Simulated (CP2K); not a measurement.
**C4H7BO (SMILES C#CB(C)OC) at PM6**

Aim: the vertical ionisation energy of C4H7BO at PM6, from 2 runs. 

The results are computed with CP2K 2026.2.

3 further runs of the same task are left out: 3 set aside as unsound or not needed.

## Step 1: Starting point

C4H7BO: 13 atoms, total charge 0, spin state singlet. SMILES: `C#CB(C)OC`. Geometry: relaxed at GFN2-xTB. This is one conformer, not always the lowest.

Bond lengths: C1–C2 1.203 Å, C2–B3 1.527 Å, B3–C4 1.599 Å, B3–O5 1.336 Å, O5–C6 1.402 Å, C1–H7 1.052 Å, C4–H8 1.085 Å, C4–H9 1.090 Å, C4–H10 1.090 Å, C6–H11 1.093 Å, C6–H12 1.094 Å, C6–H13 1.093 Å. Some angles: C1–C2–B3 177.9°, C2–B3–C4 119.3°, C2–B3–O5 115.9°, C4–B3–O5 124.8°, B3–O5–C6 126.0°, C2–C1–H7 179.6°, B3–C4–H8 112.2°, B3–C4–H9 111.0°, B3–C4–H10 111.4°, O5–C6–H11 108.0°.

## Step 2: A single-point energy at PM6

qs.inp

```
&GLOBAL
    PROJECT_NAME qs
    RUN_TYPE ENERGY
    PRINT_LEVEL MEDIUM
&END

&FORCE_EVAL
    METHOD Quickstep
    &DFT
        &QS
            METHOD PM6
            EPS_DEFAULT 1.0E-10
            &SE
                &COULOMB
                    CUTOFF [angstrom] 50
                    RC_RANGE [angstrom] 0
                &END
                &EXCHANGE
                    CUTOFF [angstrom] 50
                    RC_RANGE [angstrom] 0
                &END
            &END
        &END
        &POISSON
            PERIODIC NONE
            POISSON_SOLVER ANALYTIC
        &END
        &SCF
            SCF_GUESS ATOMIC
            EPS_SCF 1.0E-06
            MAX_SCF 100
            &DIAGONALIZATION
                ALGORITHM STANDARD
            &END
            &MIXING
                METHOD DIRECT_P_MIXING
                ALPHA 0.4
            &END
        &END
        &PRINT
            &MOMENTS
                PERIODIC F
                REFERENCE COM
                MAX_MOMENT 1
            &END
            &MO ON
                ENERGIES T
                OCCUPATION_NUMBERS T
                NDIGITS 6
                &EACH
                    QS_SCF 0
                &END
                ADD_LAST NUMERIC
            &END
            &HIRSHFELD OFF
            &END
        &END
    &END
    &SUBSYS
        # vacuum box
        &CELL
            ABC 15.4 15 12.5
            PERIODIC NONE
        &END
        &COORD
            UNIT bohr
            C     -5.1383732    -2.8877094    -0.5556362
            C     -3.1716785    -1.7636436    -0.3642825
            B     -0.6347590    -0.4198782    -0.0700333
            C      1.8205244    -2.0316635     0.6412597
            O     -0.6624435     2.0796247    -0.4260388
            C      1.4286518     3.6972303    -0.2635034
            H     -6.8611609    -3.8635640    -0.7345743
            H      1.4325636    -4.0446375     0.7135228
            H      2.5547585    -1.4809784     2.4842907
            H      3.3357068    -1.7362804    -0.7210439
            H      0.8029257     5.4663163     0.5975125
            H      2.1351071     4.0961137    -2.1654939
            H      2.9581773     2.8890700     0.8640395
        &END
        &TOPOLOGY
            &CENTER_COORDINATES
            &END
        &END
    &END
&END
```

Command:

```sh
OMP_NUM_THREADS=1 cp2k.psmp -i qs.inp -o qs.out
```

The program printed:

```text
CP2K| version string:                                       CP2K version 2026.2
[...]
 GLOBAL| Method name                                                        CP2K
[...]
 GLOBAL| Run type                                                         ENERGY
[...]
                             - Atoms:                                         13
[...]
                             - Spherical basis functions:                     31
[...]
 Number of electrons:                                                         32
[...]
     1 P_Mix/Diag. 0.40E+00    0.0     0.95898091       -25.2115258378 -2.52E+01
[...]
    17 DIIS/Diag.  0.90E-07    0.0     0.00000011       -34.2411276860 -1.76E-12
  *** SCF run converged in    17 steps ***
  Core-core repulsion energy [eV]:                           2442.13581442800614
  Core Hamiltonian energy [eV]:                             -1504.57296052928768
  Two-electron integral energy [eV]:                        -3738.62264608757823
  Electronic energy [eV]:                                   -3373.88428357307657
  Total energy [eV]:                                         -931.74846914507066
  Atomic reference energy [eV]:                               930.12361836468267
  Heat of formation [kcal/mol]:                               -37.46995210957508
[...]
 SE_DIPOLE| Moment [Debye]         -2.30085930      -0.96307418      -0.32116783
 SE_DIPOLE| Derivative [a.u.]       0.00000000       0.00000000       0.00000000
 ENERGY| Total FORCE_EVAL ( QS ) energy [hartree]            -34.241127685998805
[...]
```

Run time: 1.7 s. Hardware: 1 thread of AMD EPYC 7R43 (Zen 3), shared host; peak memory 0.18 GiB.

## Step 3: The doublet cation at the same level

job.inp

```
&GLOBAL
  PROJECT_NAME job
  RUN_TYPE ENERGY
  PRINT_LEVEL MEDIUM
&END GLOBAL

&FORCE_EVAL
  METHOD QUICKSTEP
  &DFT
    CHARGE 1
    MULTIPLICITY 2
    LSD T
    &QS
      METHOD PM6
      EPS_DEFAULT 1.0E-10
      &SE
        &COULOMB
          CUTOFF [angstrom] 50
          RC_RANGE [angstrom] 0
        &END COULOMB
        &EXCHANGE
          CUTOFF [angstrom] 50
          RC_RANGE [angstrom] 0
        &END EXCHANGE
      &END SE
    &END QS
    &POISSON
      PERIODIC NONE
      POISSON_SOLVER ANALYTIC
    &END POISSON
    &SCF
      SCF_GUESS ATOMIC
      EPS_SCF 1.0E-06
      MAX_SCF 80
      ADDED_MOS 8
      &DIAGONALIZATION
        ALGORITHM STANDARD
      &END DIAGONALIZATION
      &MIXING
        METHOD DIRECT_P_MIXING
        ALPHA 0.4
      &END MIXING
    &END SCF
    &PRINT
      &MOMENTS
        PERIODIC F
        REFERENCE COM
        MAX_MOMENT 1
      &END MOMENTS
      &MO ON
        ENERGIES T
        OCCUPATION_NUMBERS T
        NDIGITS 6
        &EACH
          QS_SCF 0
        &END EACH
        ADD_LAST NUMERIC
      &END MO
      &HIRSHFELD OFF
      &END HIRSHFELD
    &END PRINT
  &END DFT
  &SUBSYS
    &CELL
      ABC 15.4 15 12.5
      PERIODIC NONE
    &END CELL
    &COORD
      UNIT bohr
      C     -5.1383732    -2.8877094    -0.5556362
      C     -3.1716785    -1.7636436    -0.3642825
      B     -0.6347590    -0.4198782    -0.0700333
      C      1.8205244    -2.0316635     0.6412597
      O     -0.6624435     2.0796247    -0.4260388
      C      1.4286518     3.6972303    -0.2635034
      H     -6.8611609    -3.8635640    -0.7345743
      H      1.4325636    -4.0446375     0.7135228
      H      2.5547585    -1.4809784     2.4842907
      H      3.3357068    -1.7362804    -0.7210439
      H      0.8029257     5.4663163     0.5975125
      H      2.1351071     4.0961137    -2.1654939
      H      2.9581773     2.8890700     0.8640395
    &END COORD
    &TOPOLOGY
      &CENTER_COORDINATES
      &END CENTER_COORDINATES
    &END TOPOLOGY
  &END SUBSYS
&END FORCE_EVAL
```

Command:

```sh
OMP_NUM_THREADS=1 cp2k.psmp -i job.inp -o job.out
```

The program printed:

```text
CP2K| version string:                                       CP2K version 2026.2
[...]
 GLOBAL| Method name                                                        CP2K
[...]
 GLOBAL| Run type                                                         ENERGY
[...]
                             - Atoms:                                         13
[...]
                             - Spherical basis functions:                     31
[...]
 Number of electrons:                                                         16
[...]
     1 P_Mix/Diag. 0.40E+00    0.0     0.46500725       -24.8328753190 -2.48E+01
[...]
    67 DIIS/Diag.  0.41E-06    0.0     0.00000099       -33.8670559696 -7.70E-12
  *** SCF run converged in    67 steps ***
  Core-core repulsion energy [eV]:                           2442.13581442800614
  Core Hamiltonian energy [eV]:                             -1471.22456888109400
  Two-electron integral energy [eV]:                        -3784.96141125286658
  Electronic energy [eV]:                                   -3363.70527450752706
  Total energy [eV]:                                         -921.56946007952115
  Atomic reference energy [eV]:                               930.12361836468267
  Heat of formation [kcal/mol]:                               197.26359192575964
[...]
 SE_DIPOLE| Moment [Debye]          0.93018712       2.67072302      -0.24559620
 SE_DIPOLE| Derivative [a.u.]       0.00000000       0.00000000       0.00000000
 ENERGY| Total FORCE_EVAL ( QS ) energy [hartree]            -33.867055969572775
[...]
```

It took 1.7 s on 1 thread of AMD EPYC 7R43 (Zen 3), shared host; peak memory 0.18 GiB.

## Step 4: Outcome

Level: PM6.

```
                                          quantity           value
                      singlet C4H7BO: total energy    -34.24113 Eh
                     singlet C4H7BO: dipole moment          2.51 D
                       singlet C4H7BO: HOMO energy       -10.48 eV
                 singlet C4H7BO: heat of formation  -37.5 kcal/mol
                      doublet cation: total energy    -33.86706 Eh
doublet cation: HOMO energy (highest over α and β)       -15.68 eV
 doublet cation: LUMO energy (lowest over α and β)        -9.85 eV
                 doublet cation: heat of formation  197.3 kcal/mol
vertical ionisation energy (to the doublet cation)       10.179 eV
```

What this shows: The vertical ionisation energy comes to 10.18 eV (235 kcal/mol).
